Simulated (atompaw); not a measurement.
# A PAW (atompaw) potential for S, from input to tests

Do these settings give a usable potential? It is generated, then checked for scattering, ghosts and hardness.

Program: atompaw 4.2.0.5. Reference atom: PBE, scalar-relativistic, spherical and spin-unpolarised. All values are calculated.

## Step 1: Starting point

Typed settings, in words:

* element: sulfur (S, Z = 16)
* type: PAW
* frozen core: [Ne]
* valence charge: 6
* reference configuration: 3s2 3p4
* partial waves: 3s (bound): rc 1.25 bohr; 3s channel at -0.75 Ry: rc 1.25 bohr; 3p (bound): rc 1.60 bohr; 3p channel at 0.4 Ry: rc 1.60 bohr; 3d channel at -0.15 Ry: rc 1.60 bohr; 3d channel at 0.95 Ry: rc 1.60 bohr
* local potential: vpsmatchnc scheme with l = 3 at 0 Ry, radius 1.45 bohr
* core correction: smooth core density matched at 0.90 bohr
* augmentation charge: besselshape compensation charge, radius 1.60 bohr; PAW radius 1.60 bohr; waves and projectors: custom rrkj vanderbiltortho

An earlier all-electron run gives the scale for the radii.

All-electron outer shells of the reference configuration (PBE, scalar-relativistic, ld1.x):

```
shell  level (eV)  outermost node (bohr)  outermost maximum (bohr)
   2s     -211.71                   0.13                      0.39
   2p     -156.51                      –                      0.33
   3s      -17.26                   0.60                      1.40
   3p       -7.01                   0.58                      1.61
```

## Step 2: Generation

Input file S.input:

```
S 16
GGA-PBE scalarrelativistic loggrid 1500 logderivrange -3 5 201
3 3 0 0 0 0
3 1 4
0 0 0
c
c
v
c
v
2
1.60 1.60 1.45 0.90
y
-0.75
n
y
0.4
n
y
-0.15
y
0.95
n
custom rrkj vanderbiltortho besselshape
3 0 vpsmatchnc
1.25
1.25
1.60
1.60
1.60
1.60
PWSCFOUT
UPFDX 0.0125d0 UPFXMIN -7.d0 UPFZMESH 16.d0
END
```

Launch:

```
$ atompaw < S.input > S.log
```

What the program wrote to the file S (summary file):

```text
 Completed calculations for S (AE)

 Exchange-correlation type: GGA, Perdew-Burke-Ernzerhof

 Radial integration grid is logarithmic 
 r0 =   4.9965115E-04 h =   7.9944185E-03   n =      1500 rmax =   8.0000000E+01

 Scalar relativistic calculation

 AEatom converged in  28 iterations
   nz     =  16.00
   delta  =       9.029142544029E-17

 All Electron Orbital energies:         
  n  l      occupancy      energy
  1  0      2.0000000E+00 -1.7683308E+02
  2  0      2.0000000E+00 -1.5560289E+01
  3  0      2.0000000E+00 -1.2683271E+00
  2  1      6.0000000E+00 -1.1502956E+01
  3  1      4.0000000E+00 -5.1513328E-01

 Total energy
   Total                    :     -798.09183645561257

 ---
 Completed calculations for S (SC)

 Exchange-correlation type: GGA, Perdew-Burke-Ernzerhof

 Radial integration grid is logarithmic 
 r0 =   4.9965115E-04 h =   7.9944185E-03   n =      1500 rmax =   8.0000000E+01

 Scalar relativistic calculation

 SCatom converged in   2 iterations
   nz     =  16.00
   delta  =       7.470241254271E-17

 Valence Electron Orbital energies:         
  n  l      occupancy      energy
   3  0      2.0000000E+00 -1.2683271E+00
   3  1      4.0000000E+00 -5.1513328E-01

 Total energy
   Total                    :     -798.09183645725636
   Valence                  :      -65.99045122913230

 PAW parameters: 
       lmax =            2
         rc =    1.6039202389510223     
        irc =         1011
   rc_shape =    1.6039202389510223     
    rc_vloc =    1.4571557138962390     
    rc_core =   0.90177539403766782     
   Vloc: VPS match (norm-conservation) with l= 3;e=   0.0000E+00
   Projector type: RRKJ pseudization + Vanderbilt ortho.
   Bessel compensation charge shape zeroed at rc

 Number of basis functions     6
 No.   n  nodes  l      Energy         Cp coeff         Occ
  1    3    2    0   -0.1268327E+01  0.2262141E+04  0.2000000E+01
  2  999    3    0   -0.7500000E+00  0.1068421E+04  0.0000000E+00
  3    3    1    1   -0.5151333E+00  0.4451221E+03  0.4000000E+01
  4  999    2    1    0.4000000E+00  0.1380799E+03  0.0000000E+00
  5  999    0    2   -0.1500000E+00  0.5695528E+03  0.0000000E+00
  6  999    1    2    0.9500000E+00  0.2636945E+03  0.0000000E+00

 Eigenvalues of overlap operator (in the basis of projectors):
    1        6.79496007E-01
    2        1.34654974E+00
    3        3.01067904E+00
    4        1.04122475E+03
    5        3.98340874E+04
    6        7.87740558E+04

 Orbital leakage outside PAW augmentation regions
   orb  is_core?  %out_of_sphere
   1 0    T           0.00
   2 0    T           0.03
   3 0    F          50.15
   2 1    T           0.05
   3 1    F          66.07

 Summary of PAW energies
   Total valence energy     :    -65.99048295397374
   Smooth energy            :     12.20634252647421
   One center               :    -78.19682548044796
   Smooth kinetic           :      7.81185251447400
   Vloc energy              :     -1.34409344309512
   Smooth exch-corr         :     -8.95018239061028
   One-center xc            :    -41.98083677149101
```

It took 1 s on 1 thread, shared host.

All-electron and pseudo partial waves u(r) = r·R(r), from the program's wave files:

| r (bohr) | 3s AE | 3s PS | 3p AE | 3p PS |
| --- | --- | --- | --- | --- |
| 0.062 | 0.2081 | 0.0161 | -0.0831 | 0.0040 |
| 0.123 | 0.0222 | 0.0332 | -0.2055 | 0.0155 |
| 0.185 | -0.1995 | 0.0530 | -0.2931 | 0.0347 |
| 0.246 | -0.3456 | 0.0760 | -0.3286 | 0.0603 |
| 0.308 | -0.4049 | 0.1039 | -0.3188 | 0.0925 |
| 0.369 | -0.3895 | 0.1362 | -0.2751 | 0.1294 |
| 0.431 | -0.3201 | 0.1744 | -0.2072 | 0.1712 |
| 0.492 | -0.2181 | 0.2173 | -0.1264 | 0.2155 |
| 0.554 | -0.0960 | 0.2659 | -0.0372 | 0.2626 |
| 0.615 | 0.0308 | 0.3180 | 0.0523 | 0.3099 |
| 0.677 | 0.1581 | 0.3745 | 0.1413 | 0.3580 |
| 0.738 | 0.2766 | 0.4323 | 0.2247 | 0.4044 |
| 0.800 | 0.3867 | 0.4920 | 0.3035 | 0.4497 |
| 0.862 | 0.4845 | 0.5512 | 0.3754 | 0.4925 |
| 0.923 | 0.5682 | 0.6074 | 0.4391 | 0.5316 |
| 0.985 | 0.6405 | 0.6609 | 0.4967 | 0.5678 |
| 1.046 | 0.6995 | 0.7086 | 0.5464 | 0.5998 |
| 1.108 | 0.7478 | 0.7508 | 0.5900 | 0.6285 |
| 1.169 | 0.7844 | 0.7850 | 0.6262 | 0.6529 |
| 1.231 | 0.8116 | 0.8116 | 0.6567 | 0.6741 |
| 1.292 | 0.8294 | 0.8294 | 0.6809 | 0.6914 |
| 1.354 | 0.8393 | 0.8393 | 0.6999 | 0.7055 |
| 1.415 | 0.8422 | 0.8422 | 0.7138 | 0.7163 |
| 1.477 | 0.8389 | 0.8389 | 0.7233 | 0.7241 |
| 1.538 | 0.8306 | 0.8306 | 0.7288 | 0.7289 |
| 1.600 | 0.8178 | 0.8178 | 0.7307 | 0.7307 |

## Step 3: Logarithmic derivatives

Taken from the files of the generation run. The phase is arctan(r·u′/u) with u = r·R, unwrapped, with energies in Ry. A pole is an energy at which the radial function vanishes at the test radius. The pseudo phase is shifted by a multiple of π to meet the all-electron one at the reference energy. Levels narrower than the energy grid can be missing from the poles. The last column is the largest difference on the grid between −1 and +1 Ry.

| channel | radius (bohr) | reference (Ry) | poles AE | poles PS | window around the reference with phases within 0.05 rad (Ry) | largest difference near zero (rad) |
| --- | --- | --- | --- | --- | --- | --- |
| s | 1.60 | -1.27 | 3.13 | 3.15 | the whole range | 0.000 |
| p | 1.60 | -0.52 | 4.28 | 4.25 | the whole range | 0.000 |
| d | 1.60 | -0.15 | 4.88 | 4.44 | below 4.5 | 0.000 |

Phases (rad) along the scan:

| E (Ry) | s AE | s PS | d AE | d PS |
| --- | --- | --- | --- | --- |
| -3.00 | 0.847 | 0.849 | 1.222 | 1.222 |
| -2.52 | 0.649 | 0.650 | 1.194 | 1.194 |
| -2.04 | 0.327 | 0.327 | 1.160 | 1.160 |
| -1.56 | -0.142 | -0.142 | 1.115 | 1.115 |
| -1.08 | -0.617 | -0.617 | 1.054 | 1.054 |
| -0.60 | -0.947 | -0.947 | 0.968 | 0.968 |
| -0.12 | -1.150 | -1.150 | 0.838 | 0.838 |
| 0.36 | -1.279 | -1.279 | 0.625 | 0.625 |
| 0.84 | -1.367 | -1.366 | 0.264 | 0.264 |
| 1.32 | -1.430 | -1.430 | -0.261 | -0.261 |
| 1.80 | -1.478 | -1.478 | -0.749 | -0.749 |
| 2.28 | -1.517 | -1.516 | -1.060 | -1.061 |
| 2.76 | -1.549 | -1.548 | -1.245 | -1.247 |
| 3.24 | -1.577 | -1.576 | -1.362 | -1.367 |
| 3.72 | -1.602 | -1.600 | -1.444 | -1.454 |
| 4.20 | -1.624 | -1.623 | -1.505 | -1.528 |
| 4.68 | -1.646 | -1.644 | -1.553 | -1.637 |

## Step 4: Cutoff and ghost test in a Bessel basis

A separate test, outside the generator: the pseudo-atom's Hamiltonian at the reference potential is diagonalised in spherical Bessel functions j_l(qr) that vanish at 20 bohr, with q² up to the cutoff.

All-electron valence levels (Ry): 3s -1.2683, 3p -0.5151. The lowest levels of each channel (Ry) by cutoff; the last column sums, over occupied levels, occupation times the distance from the level at 400 Ry. A positive value at high cutoff is not a bound level.

| cutoff (Ry) | s #1 | s #2 | p #1 | d #1 | f #1 | Σ f·Δε (mRy) |
| --- | --- | --- | --- | --- | --- | --- |
| 8 | -1.2390 | -0.0264 | -0.4752 | 0.0704 | 0.1170 | 218.3 |
| 12 | -1.2534 | -0.0267 | -0.5051 | 0.0702 | 0.1170 | 70.2 |
| 15 | -1.2592 | -0.0269 | -0.5117 | 0.0702 | 0.1170 | 32.2 |
| 21 | -1.2661 | -0.0270 | -0.5142 | 0.0700 | 0.1170 | 8.1 |
| 30 | -1.2691 | -1.1445 | -0.5151 | 0.0700 | 0.1170 | 2.1 |
| 40 | -2.7921 | -1.2678 | -0.5151 | 0.0700 | 0.1170 | 1.1 |
| 45 | -3.0449 | -1.2680 | -0.5151 | 0.0700 | 0.1170 | 0.7 |
| 55 | -3.3371 | -1.2682 | -0.5152 | 0.0700 | 0.1170 | 0.2 |
| 400 | -3.4239 | -1.2683 | -0.5152 | 0.0700 | 0.1170 | 0.0 |

The sum stays within 10 mRy from 21 Ry and within 1 mRy from 45 Ry. The sum leaves out empty levels, which can need more. Ghost test: ghost state, bound below the all-electron valence or empty levels of the same l: s at -46.6 eV.

## Step 5: What came out

| quantity | value |
| --- | --- |
| cutoffs for 10 and 1 mRy, occupied levels | 21 Ry and 45 Ry |
| bound ghosts | s at -46.58 eV |
| largest phase difference near zero energy, channels read | 0.000 rad |
| lowest eigenvalue of the overlap (Bessel basis) | 0.550 (s) |
| share of valence orbitals outside the PAW sphere | 3s 50 %, 3p 66 % |
| UPF file | written |

It has a bound ghost (s), a state that the atom doesn't have, and that rules the file out. The potential is soft on the atom at that tolerance: the looser tolerance needs 21 Ry. The slowest occupied level is 3s: taken alone it needs 30 Ry to come within 1 mRy, against 21 Ry for 3p. Near zero energy the phases of the channels with partial waves agree within 0.001 rad.
